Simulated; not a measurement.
# Ag started in the widest void in zincblende AlP, 65 atoms, charge +1, part 2 of 2

unnamed code, PAW. Earlier steps stand in the parts before.

## Step 5: Single point with HSE06

in.yaml

```yaml
crystal:
  lattice:
    - [10.940000, 0.000000, 0.000000]
    - [0.000000, 10.940000, 0.000000]
    - [0.000000, 0.000000, 10.940000]
  atoms:
    - { symbol: Al, position: [0.999155, 0.998654, 0.998092] }
    - { symbol: Al, position: [0.997706, 0.998664, 0.498866] }
    - { symbol: Al, position: [0.997707, 0.499426, 0.998104] }
    - { symbol: Al, position: [0.997659, 0.499421, 0.498858] }
    - { symbol: Al, position: [0.500113, 0.002168, 0.001608] }
    - { symbol: Al, position: [0.500294, 0.998609, 0.499206] }
    - { symbol: Al, position: [0.500295, 0.499767, 0.998048] }
    - { symbol: Al, position: [0.518698, 0.509684, 0.509121] }
    - { symbol: Al, position: [0.250369, 0.249779, 0.997987] }
    - { symbol: Al, position: [0.241542, 0.232279, 0.507779] }
    - { symbol: Al, position: [0.250472, 0.752786, 0.998186] }
    - { symbol: Al, position: [0.250838, 0.752878, 0.499478] }
    - { symbol: Al, position: [0.747845, 0.249975, 0.001485] }
    - { symbol: Al, position: [0.751621, 0.250064, 0.499199] }
    - { symbol: Al, position: [0.751593, 0.750746, 0.998339] }
    - { symbol: Al, position: [0.752047, 0.753013, 0.499159] }
    - { symbol: Al, position: [0.250369, 0.998546, 0.249216] }
    - { symbol: Al, position: [0.250475, 0.998748, 0.752225] }
    - { symbol: Al, position: [0.241554, 0.508352, 0.231726] }
    - { symbol: Al, position: [0.250840, 0.500040, 0.752319] }
    - { symbol: Al, position: [0.747846, 0.002047, 0.249413] }
    - { symbol: Al, position: [0.751593, 0.998901, 0.750185] }
    - { symbol: Al, position: [0.751621, 0.499760, 0.249502] }
    - { symbol: Al, position: [0.752048, 0.499720, 0.752451] }
    - { symbol: Al, position: [0.997176, 0.241945, 0.241383] }
    - { symbol: Al, position: [0.996055, 0.252151, 0.753669] }
    - { symbol: Al, position: [0.996056, 0.754230, 0.251588] }
    - { symbol: Al, position: [0.003032, 0.747390, 0.746828] }
    - { symbol: Al, position: [0.496575, 0.253915, 0.253353] }
    - { symbol: Al, position: [0.507759, 0.242452, 0.751711] }
    - { symbol: Al, position: [0.507758, 0.752272, 0.241892] }
    - { symbol: Al, position: [0.498357, 0.754655, 0.754094] }
    - { symbol: P, position: [0.127478, 0.121663, 0.121102] }
    - { symbol: P, position: [0.116617, 0.119531, 0.633078] }
    - { symbol: P, position: [0.116619, 0.633638, 0.118971] }
    - { symbol: P, position: [0.128469, 0.621854, 0.621294] }
    - { symbol: P, position: [0.621507, 0.128893, 0.128332] }
    - { symbol: P, position: [0.628601, 0.121847, 0.622038] }
    - { symbol: P, position: [0.628601, 0.622599, 0.121286] }
    - { symbol: P, position: [0.632079, 0.634809, 0.634247] }
    - { symbol: P, position: [0.373379, 0.376895, 0.122946] }
    - { symbol: P, position: [0.381162, 0.372045, 0.635674] }
    - { symbol: P, position: [0.375946, 0.875285, 0.124176] }
    - { symbol: P, position: [0.374960, 0.876544, 0.625549] }
    - { symbol: P, position: [0.874790, 0.374505, 0.124002] }
    - { symbol: P, position: [0.874198, 0.375669, 0.625303] }
    - { symbol: P, position: [0.872910, 0.877507, 0.124794] }
    - { symbol: P, position: [0.876788, 0.874248, 0.625740] }
    - { symbol: P, position: [0.373379, 0.123506, 0.376331] }
    - { symbol: P, position: [0.375946, 0.124738, 0.874726] }
    - { symbol: P, position: [0.381156, 0.636226, 0.371481] }
    - { symbol: P, position: [0.374960, 0.626112, 0.875984] }
    - { symbol: P, position: [0.874791, 0.124564, 0.373945] }
    - { symbol: P, position: [0.872910, 0.125356, 0.876946] }
    - { symbol: P, position: [0.874198, 0.625866, 0.375107] }
    - { symbol: P, position: [0.876789, 0.626300, 0.873688] }
    - { symbol: P, position: [0.113842, 0.369831, 0.369258] }
    - { symbol: P, position: [0.124763, 0.375677, 0.875650] }
    - { symbol: P, position: [0.124762, 0.876211, 0.375116] }
    - { symbol: P, position: [0.124263, 0.874052, 0.873489] }
    - { symbol: P, position: [0.626623, 0.377387, 0.376825] }
    - { symbol: P, position: [0.625646, 0.374559, 0.874667] }
    - { symbol: P, position: [0.625645, 0.875228, 0.373997] }
    - { symbol: P, position: [0.625572, 0.877776, 0.877215] }
    - { symbol: Ag, position: [0.316183, 0.433907, 0.433368] }
  symmetry: { detect: false }
kpoints:
  mp_grid: { grid: [1, 1, 1], shift: [0.25, 0.25, 0.25] }
hamiltonian:
  xc: hse06
total_charge: 1
scf:
  occupations: { method: fermi_dirac, width: 0.01 }
output:
  forces: true
  eigenvalues: true
  populations: true
  charged_corrections: { epsilon: 9.8 }
  eigenstates: { kpoints: [[0.25, 0.25, 0.25]], e_range: [-6.0, 6.0], localisation: true }
```

Run with:

```console
$ dft run in.yaml --threads 8 --pin off --max-ram 118750MiB --runs-dir r --events-out ev --progress --plain --backend cuda --devices 0, --max-vram 170GiB
```

What it wrote:

```text
Pseudopotentials: kind: paw
Functional definition: HSE06
  parameter a = 0.25
  parameter omega = 0.11/bohr
  exchange = pbe_x - a*pbe_x_sr(omega) + a*exact_x_sr(omega)
  correlation = pbe_c
Crystal: 65 atoms, lattice volume = 1309.339 Å³
Basis set: ecut = 420 eV, 25677 PW (Γ), exchange–correlation on 150×150×150 points (8 copies of the dense FFT grid, shifted against one another)
Bands: 202, of which v1, the nominal top of the filled ones, is band 137 counted from 1 (136 counted from 0)
Symmetry: 1 space group operations
k-points: 1
Non-local potential: Al, projectors of the file, l = 0: 2, l = 1: 2, l = 2: 1
Non-local potential: P, projectors of the file, l = 0: 2, l = 1: 2, l = 2: 2
Non-local potential: Ag, projectors of the file, l = 0: 3, l = 1: 2, l = 2: 2, l = 3: 1
PAW form: soft (Blöchl's): semilocal exchange-correlation on the pseudo side does not see the compensation charge
PAW frozen core: Al, regenerated for the run's functional, and the local potential with it (the file was generated under x = pbe(κ = 0.804, μ = 0.2195149727645171), c = pbe(β = 0.06672455060314922))
PAW frozen core: P, regenerated for the run's functional, and the local potential with it (the file was generated under x = pbe(κ = 0.804, μ = 0.2195149727645171), c = pbe(β = 0.06672455060314922))
PAW frozen core: Ag, regenerated for the run's functional, and the local potential with it (the file was generated under x = pbe(κ = 0.804, μ = 0.2195149727645171), c = pbe(β = 0.06672455060314922))
PAW one-centre angular grid: Al, 110 points (default); XC on 64 Gauss nodes
PAW one-centre angular grid: P, 110 points (default); XC on 64 Gauss nodes
PAW one-centre angular grid: Ag, 590 points (default); XC on 96 Gauss nodes
Initial density: superposition of atomic densities (neutral atoms scaled as one to the charged cell's electrons: chi_scale 0, normalization atom), corrected by the library's trained network
Initial wavefunctions: pseudopotential atomic-orbital guess
Functional: x = pbe(κ = 0.804, μ = 0.2195149727645171), c = pbe(β = 0.06672455060314922), warm-up for x = pbe(κ = 0.804, μ = 0.2195149727645171) + 0.25 (exact − pbe) at short range (hse, ω = 0.20786987370883472 Å⁻¹), c = pbe(β = 0.06672455060314922); HSE06 as pw.x's `hse` composes it (authors' and Libxc's form: `xc: wpbeh`)
SCF iter   1: F=—  HF=-49016.249706 eV  |F-HF|=—  |Δ(HF+E_count)|=         —  Δρ=5.08e-3  dr2=6.56e-1  ethr=1.77e-3  ⟨swp⟩=14.0  Hψ=1272  notcnv=0
preconditioner: auto → none  [insulator: Δε(μ)=1.894 eV  Ē_g=8.516 eV  σ=0.010 eV  W_gap=1.00  n_scr=202 (ndim 8)  ℏωp=16.7 eV  f_vac=0.000  D(μ)=0.00/eV (n_scr^D=0)]
SCF iter   2: F=—  HF=-49016.136460 eV  |F-HF|=—  |Δ(HF+E_count)|=   1.13e-1  Δρ=1.95e-3  dr2=7.55e-2  ethr=2.39e-4  ⟨swp⟩=12.0  Hψ=586  notcnv=0
iter 3 solved again at ethr=1.50e-6 eV; its pass at ethr=2.76e-5 eV (dr2=4.11e-3 eV) is discarded
SCF iter   3: F=—  HF=-49016.122106 eV  |F-HF|=—  |Δ(HF+E_count)|=   1.44e-2  Δρ=5.69e-4  dr2=4.15e-3  ethr=1.50e-6  ⟨swp⟩=7.0  Hψ=1035  notcnv=0  defer=2
SCF iter   4: F=—  HF=-49016.122704 eV  |F-HF|=—  |Δ(HF+E_count)|=   5.99e-4  Δρ=1.98e-4  dr2=1.36e-3  ethr=1.50e-6  ⟨swp⟩=6.0  Hψ=506  notcnv=0  defer=3
SCF iter   5: F=-49016.122544 eV  HF=-49016.122550 eV  |F-HF|=5.83e-6  |Δ(HF+E_count)|=   1.54e-4  Δρ=5.06e-5  dr2=4.67e-5  ethr=4.97e-7  ⟨swp⟩=5.0  Hψ=454  notcnv=0  defer=2
SCF 1 stopped early in 5 iterations: F = -49016.122544 eV  dr2 = 4.67e-5
Initial density: handed on by an earlier stage of this run
Initial wavefunctions: those handed on with the density
Functional: x = pbe(κ = 0.804, μ = 0.2195149727645171) + 0.25 (exact − pbe) at short range (hse, ω = 0.20786987370883472 Å⁻¹), c = pbe(β = 0.06672455060314922); HSE06 as pw.x's `hse` composes it (authors' and Libxc's form: `xc: wpbeh`)
Exchange kernel: α = 0.2500, screened, ω = 0.2079 Å⁻¹, Wigner–Seitz truncation, v(0) = 945.9289 eV·Å³, q-mesh 1×1×1, nearest image of the exchange supercell L = 10.94 Å, pair-density grid 50×50×50, without the augmentation charges, whose exchange is taken in its separable form (sized by the pseudopotential files, 75×75×75 at the most)
Frozen-core exchange: fock
SCF iter   1: F=—  HF=-49051.800443 eV  |F-HF|=—  |Δ(HF+E_count)|=         —  Δρ=2.97e-3  dr2=1.25e-1  ethr=1.71e-7  ⟨swp⟩=12.0  Hψ=1418  notcnv=0
preconditioner: auto → none  [insulator: Δε(μ)=2.645 eV  Ē_g=9.836 eV  σ=0.010 eV  W_gap=1.00  n_scr=202 (ndim 8)  ℏωp=16.7 eV  f_vac=0.000  D(μ)=0.00/eV (n_scr^D=0)]
SCF iter   2: F=—  HF=-49051.757976 eV  |F-HF|=—  |Δ(HF+E_count)|=   4.25e-2  Δρ=1.23e-3  dr2=3.63e-2  ethr=1.71e-7  ⟨swp⟩=6.0  Hψ=941  notcnv=0
SCF iter   3: F=—  HF=-49051.755074 eV  |F-HF|=—  |Δ(HF+E_count)|=   2.90e-3  Δρ=6.40e-4  dr2=3.85e-2  ethr=1.71e-7  ⟨swp⟩=6.0  Hψ=905  notcnv=0
SCF iter   4: F=—  HF=-49051.749176 eV  |F-HF|=—  |Δ(HF+E_count)|=   5.90e-3  Δρ=1.63e-4  dr2=8.90e-3  ethr=1.71e-7  ⟨swp⟩=5.0  Hψ=837  notcnv=0
[... 2 lines left out ...]
SCF iter   7: F=—  HF=-49051.832385 eV  |F-HF|=—  |Δ(HF+E_count)|=   1.82e-3  Δρ=9.92e-5  dr2=2.10e-4  ethr=8.12e-8  ⟨swp⟩=6.0  Hψ=608  notcnv=0
SCF iter   8: F=—  HF=-49051.832338 eV  |F-HF|=—  |Δ(HF+E_count)|=   4.69e-5  Δρ=2.03e-5  dr2=5.68e-5  ethr=7.28e-8  ⟨swp⟩=3.0  Hψ=393  notcnv=0
SCF iter   9: F=-49051.832327 eV  HF=-49051.832328 eV  |F-HF|=1.31e-6  |Δ(HF+E_count)|=   9.51e-6  Δρ=7.35e-6  dr2=1.24e-5  ethr=1.68e-8  ⟨swp⟩=3.0  Hψ=365  notcnv=0
SCF 2 stopped early in 9 iterations: F = -49051.832327 eV  dr2 = 1.24e-5
  Residual-converged pass: ⟨swp⟩=4.0  Hψ=559  notcnv=0  max |occ|·‖R‖ = 5.2e-6 eV (tolerance 6.7e-6 eV)  dr2=1.22e-5  dr2_onsite=5.91e-8  max |Δocc| = 0.0e0
hybrid outer 1: dexx = +9.449e-2 eV, tail = 2.95e-5 eV
SCF iter   1: F=—  HF=-49051.832274 eV  |F-HF|=—  |Δ(HF+E_count)|=         —  Δρ=1.26e-5  dr2=2.42e-6  ethr=5.39e-8  ⟨swp⟩=8.0  Hψ=616  notcnv=0
preconditioner: auto → none  [insulator: Δε(μ)=2.674 eV  Ē_g=9.836 eV  σ=0.010 eV  W_gap=1.00  n_scr=202 (ndim 8)  ℏωp=16.7 eV  f_vac=0.000  D(μ)=0.00/eV (n_scr^D=0)]
SCF iter   2: F=—  HF=-49051.832273 eV  |F-HF|=—  |Δ(HF+E_count)|=   1.63e-7  Δρ=3.53e-6  dr2=1.86e-7  ethr=8.18e-10  ⟨swp⟩=4.0  Hψ=471  notcnv=0
SCF iter   3: F=—  HF=-49051.832274 eV  |F-HF|=—  |Δ(HF+E_count)|=   9.76e-7  Δρ=1.90e-6  dr2=5.96e-8  ethr=3.15e-11  ⟨swp⟩=8.0  Hψ=753  notcnv=0
SCF iter   4: F=-49051.832274 eV  HF=-49051.832274 eV  |F-HF|=1.17e-8  |Δ(HF+E_count)|=   1.32e-8  Δρ=4.62e-7  dr2=1.61e-8  ethr=2.01e-11  ⟨swp⟩=3.0  Hψ=415  notcnv=0
SCF 3 converged in 4 iterations: F = -49051.832274 eV  dr2 = 1.61e-8
  Residual-converged pass: ⟨swp⟩=3.0  Hψ=388  notcnv=0  max |occ|·‖R‖ = 2.3e-6 eV (tolerance 2.5e-6 eV)  dr2=1.69e-8  dr2_onsite=2.47e-10  max |Δocc| = 0.0e0
[... from here the SCF cycle lines were not kept, up to the last twenty ...]
hybrid outer 2: dexx = +1.218e-6 eV, tail = 3.77e-8 eV, Δε = 2.73e-3 eV (about 1.06e-4 eV left of the loop's levels), ΔF = 4.13e-3 eV/Å (tail 1.12e-3)
SCF iter   1: F=—  HF=-49051.832275 eV  |F-HF|=—  |Δ(HF+E_count)|=         —  Δρ=5.00e-7  dr2=1.59e-8  ethr=6.89e-11  ⟨swp⟩=10.0  Hψ=653  notcnv=0
SCF iter   2: F=—  HF=-49051.832275 eV  |F-HF|=—  |Δ(HF+E_count)|=  2.55e-10  Δρ=3.76e-7  dr2=1.83e-8  ethr=8.76e-12 (applied; sched 5.69e-12)  ⟨swp⟩=4.0  Hψ=427  notcnv=0
SCF iter   3: F=-49051.832275 eV  HF=-49051.832275 eV  |F-HF|=2.84e-10  |Δ(HF+E_count)|=   3.79e-9  Δρ=1.18e-7  dr2=6.20e-10  ethr=7.49e-12 (applied; sched 5.69e-12)  ⟨swp⟩=3.0  Hψ=365  notcnv=0
SCF 4 converged in 3 iterations: F = -49051.832275 eV  dr2 = 6.20e-10
  Residual-converged pass: ⟨swp⟩=3.0  Hψ=401  notcnv=0  max |occ|·‖R‖ = 1.1e-6 eV (tolerance 1.4e-6 eV)  dr2=6.90e-10  dr2_onsite=1.39e-11  max |Δocc| = 0.0e0
hybrid outer 3: dexx = +1.668e-9 eV, tail = 1.27e-9 eV, Δε = 4.37e-5 eV (about 9.18e-6 eV left of the loop's levels), ΔF = 1.11e-4 eV/Å (tail 2.21e-4)
NSCF: frozen V_eff on 1 k-points
hybrid SCF converged: 3 outer / 16 inner (+5 warm-up), last move |dexx| = 1.67e-9 eV, tail = 1.27e-9 eV
Stability not checked: this state was not tested for a lower state beside it, because the functional holds exact exchange (a hybrid, or Hartree-Fock), whose exchange loop this test does not read (fock_operator; see scf.lower_state_search)
Free energy (F): -49051.832275 eV
Harris-Foulkes:  -49051.832275 eV  (|F-HF|=2.84e-10)
Internal energy: -49051.832275 eV  (E = F + TS)
E sigma→0 (E₀):  -49051.832275 eV
Fermi energy:    6.036545 eV
--- Per-component energies (eV) ---
  E_band       = -552.007713
  E_kinetic    = 3531.134745
  E_local      = -8012.023116  (includes V_loc(G=0)·N_el)
  E_nonlocal   = 1481.454836
  E_hartree    = 3311.994241
  E_xc         = -2799.570048
  E_vxc        = -2535.283225  (∫ρ·V_xc dr)
  E_exx        = -458.436450  (= α·E_x^exact, valence–valence)
  E_paw        = -37284.377413  (= ΣΔE_a)
  E_vpaw       = -724.406268  (= ΣTr[D̂ρ^β])
  E_aug_tail   = 0.000349  (compensation charges beyond the density's cutoff)
  E_ewald      = -8817.574572
  E_core_change = -4.434850  (= ΣΔE_core)
  E_smearing   = -0.000000  (= −TS)
  E_closure    = 0.000002  (closes the sum)
  E_deformation_potential = 12.336786  (in the stress; not in F)
  Σ components = -49051.832275   (vs F -49051.832275, Δ=-7.28e-12)
--- Forces (eV/Å), atoms counted from 1 ---
  atom   1  Al     0.00004166    -0.00240172    -0.00235731
  atom   2  Al    -0.00880828    -0.00505925     0.01670827
  atom   3  Al    -0.00874231     0.01671030    -0.00501526
  atom   4  Al    -0.02469256    -0.00887304    -0.00886900
  atom   5  Al    -0.00504285    -0.00269992    -0.00276589
  atom   6  Al     0.01302266    -0.00660466     0.00163138
  atom   7  Al     0.01293047     0.00169211    -0.00664115
  atom   8  Al     0.03277320     0.01681828     0.01706035
  atom   9  Al    -0.00264751    -0.01144470    -0.00612318
  atom  10  Al    -0.02095981    -0.04083115     0.01202890
  atom  11  Al    -0.01432202     0.00384046    -0.00463293
  atom  12  Al     0.00880224     0.01891237    -0.00988318
  atom  13  Al     0.00354264     0.01207883    -0.00408197
  atom  14  Al     0.00306213    -0.01166511     0.00269126
  atom  15  Al     0.00199152     0.00046082    -0.00150210
  atom  16  Al     0.00278184     0.00726261     0.01624049
  atom  17  Al    -0.00266240    -0.00611652    -0.01141257
  atom  18  Al    -0.01441375    -0.00464145     0.00377405
  atom  19  Al    -0.02112171     0.01155052    -0.04077040
  atom  20  Al     0.00875123    -0.00987928     0.01893329
  atom  21  Al     0.00352427    -0.00414412     0.01217244
  atom  22  Al     0.00199434    -0.00157569     0.00052395
  atom  23  Al     0.00316126     0.00275207    -0.01162266
  atom  24  Al     0.00271025     0.01632761     0.00729210
  atom  25  Al     0.00073423     0.02202986     0.02205892
  atom  26  Al     0.00103153    -0.00814763    -0.00218723
  atom  27  Al     0.00098118    -0.00217729    -0.00813595
  atom  28  Al    -0.01443369     0.01234824     0.01252305
  atom  29  Al     0.03212823    -0.03368458    -0.03376914
  atom  30  Al    -0.02164954     0.02325077    -0.00089025
  atom  31  Al    -0.02169786    -0.00114292     0.02326893
  atom  32  Al     0.00899823    -0.00180468    -0.00184083
  atom  33  P     -0.01383231     0.01188420     0.01188024
  atom  34  P      0.05549754     0.03472550    -0.04368075
  atom  35  P      0.05548378    -0.04368274     0.03470582
  atom  36  P     -0.01040428     0.01546458     0.01542739
  atom  37  P      0.00121355    -0.00128398    -0.00130777
  atom  38  P     -0.01280232     0.01058564     0.01979879
  atom  39  P     -0.01282976     0.01994868     0.01061983
  atom  40  P     -0.03524355    -0.05588203    -0.05587957
  atom  41  P     -0.00970269     0.01063902     0.00593967
  atom  42  P      0.01621455    -0.02369819     0.06695048
  atom  43  P      0.00786992     0.00670486     0.00205517
  atom  44  P     -0.00416988    -0.00557845     0.00734146
  atom  45  P     -0.00464011    -0.01064104     0.00199887
  atom  46  P      0.00813365     0.00315704     0.00282920
  atom  47  P     -0.00234570     0.00354541     0.00147074
  atom  48  P      0.00604387    -0.00586234    -0.02822472
  atom  49  P     -0.00973579     0.00582588     0.01066165
  atom  50  P      0.00798390     0.00200936     0.00670812
  atom  51  P      0.01626624     0.06691024    -0.02344937
  atom  52  P     -0.00410949     0.00729212    -0.00552294
  atom  53  P     -0.00466600     0.00196019    -0.01069993
  atom  54  P     -0.00237807     0.00149419     0.00346971
  atom  55  P      0.00800676     0.00280808     0.00317628
  atom  56  P      0.00606891    -0.02809103    -0.00602073
  atom  57  P     -0.05097843    -0.01221960    -0.01200030
  atom  58  P     -0.00392309     0.00232519    -0.00612441
  atom  59  P     -0.00383740    -0.00610649     0.00230942
  atom  60  P      0.02652010    -0.00685649    -0.00685178
  atom  61  P      0.00460411     0.00881172     0.00889399
  atom  62  P      0.00019624    -0.00908231     0.01015746
  atom  63  P      0.00025748     0.01030967    -0.00900157
  atom  64  P     -0.00585562     0.00341211     0.00334342
  atom  65  Ag     0.00929888    -0.02408228    -0.02550112
  max |Σ_I F_I| component: 1.21e-4 eV/Å
--- Charged-cell corrections in eV (Makov–Payne, q = +1.000 e, ε = 9.800) ---
  F (periodic)     = -49051.832275  (uncorrected; the corrections below are reported, never added to it)
  E_corr1          = +0.190539  (monopole, q²α_M/2εL)
  F Makov-Payne    = -49051.641736  (F + E_corr1; no measured alignment; for a localised charge, not one spread in a band: unchecked)
--- Band table (eV) ---
  k-point 0: bands = [... 125 lower levels ..., "3.8878", "3.9518", "3.9882", "3.9900", "4.0149", "4.0629", "4.1802", "4.2777", "4.2811", "4.3804", "4.6053", "4.6994", "7.3737", "7.5479", "7.5547", "8.2101", "8.3012", "8.3018", "8.5638", "8.5850", "8.6801", "8.7106", "8.7629", "8.8234", ... 53 higher levels ...]
--- Löwdin populations: 65 sites ---
  site symbol       q [e]
     0     Al      2.5611
     1     Al      2.5608
     2     Al      2.5608
     3     Al      2.5770
     4     Al      2.5644
     5     Al      2.5604
     6     Al      2.5604
     7     Al      2.6496
     8     Al      2.5613
     9     Al      2.6462
    10     Al      2.5623
    11     Al      2.5768
    12     Al      2.5667
    13     Al      2.5609
    14     Al      2.5615
    15     Al      2.5608
    16     Al      2.5613
    17     Al      2.5623
    18     Al      2.6462
    19     Al      2.5768
    20     Al      2.5667
    21     Al      2.5615
    22     Al      2.5609
    23     Al      2.5608
    24     Al      2.5585
    25     Al      2.5591
    26     Al      2.5591
    27     Al      2.5574
    28     Al      2.5902
    29     Al      2.5579
    30     Al      2.5579
    31     Al      2.5580
    32      P      5.3542
    33      P      5.3428
    34      P      5.3428
    35      P      5.3646
    36      P      5.3497
    37      P      5.3541
    38      P      5.3541
    39      P      5.3427
    40      P      5.3506
    41      P      5.3833
    42      P      5.3543
    43      P      5.3546
    44      P      5.3523
    45      P      5.3544
    46      P      5.3534
    47      P      5.3526
    48      P      5.3506
    49      P      5.3543
    50      P      5.3833
    51      P      5.3546
    52      P      5.3523
    53      P      5.3534
    54      P      5.3544
    55      P      5.3526
    56      P      5.3828
    57      P      5.3544
    58      P      5.3544
    59      P      5.3532
    60      P      5.3513
    61      P      5.3525
    62      P      5.3525
    63      P      5.3530
    64     Ag     18.2537
  spilling = 0.007631 (of n_electrons = 274.000000)
```

Run time: 11 s. Hardware: 1 × NVIDIA GB200 with 8 threads of Arm Neoverse-V2, shared host; peak host memory 3.4 GiB.

At the single k point (¼, ¼, ¼) the filled levels end at 4.699 eV and the empty ones begin at 7.374 eV, a spacing of 2.67 eV.

The states next to the gap (eigenstates.tsv), from the top filled level:

| level (eV) | spin | filling | atoms sharing it | main element | its share | largest atom |
| --- | --- | --- | --- | --- | --- | --- |
| -0.42 | both | 2.00 | 46.2 | P | 0.73 | – |
| -0.42 | both | 2.00 | 47.9 | P | 0.72 | – |
| -0.32 | both | 2.00 | 44.5 | P | 0.72 | – |
| -0.09 | both | 2.00 | 51.2 | P | 0.75 | – |
| 0.00 | both | 2.00 | 41.7 | P | 0.74 | – |
| 2.67 | both | 0.00 | 46.6 | Al | 0.53 | – |
| 2.85 | both | 0.00 | 61.3 | Al | 0.59 | – |
| 2.86 | both | 0.00 | 60.9 | Al | 0.60 | – |

## Step 6: Outcome

What follows sums up all 2 parts.

```
                   level         time  top filled to lowest empty (eV)
      PBEsol, relaxation  2.8 s (GPU)                             1.81
                   HSE06   11 s (GPU)                             2.69
HSE06, at the band's top   11 s (GPU)                             2.67
```

```
                   quantity                             value
                 relaxation  4 recorded steps, 1.34 eV gained
              largest shift                     0.20 Å (Al29)
barrier forwards, backwards                     0.25, 0.47 eV
                       jump                      Ag by 2.35 Å
            band iterations                                 4
    top less start by HSE06                           0.28 eV
```

Relaxation gains 1.34 eV, with shifts up to 0.20 Å (Al29). The PBEsol barrier is 0.25 eV forwards and 0.47 eV back, about 10 times kT at 300 K, without charge corrections. The cell's size and k points aren't converged for it. The top is a first-order saddle. On the same two geometries HSE06 gives 0.28 eV. At the same k points, PBEsol gives a spacing 0.88 eV smaller than the 2.69 eV of HSE06. In a defect cell this spacing can involve defect levels, so it need not be the gap.
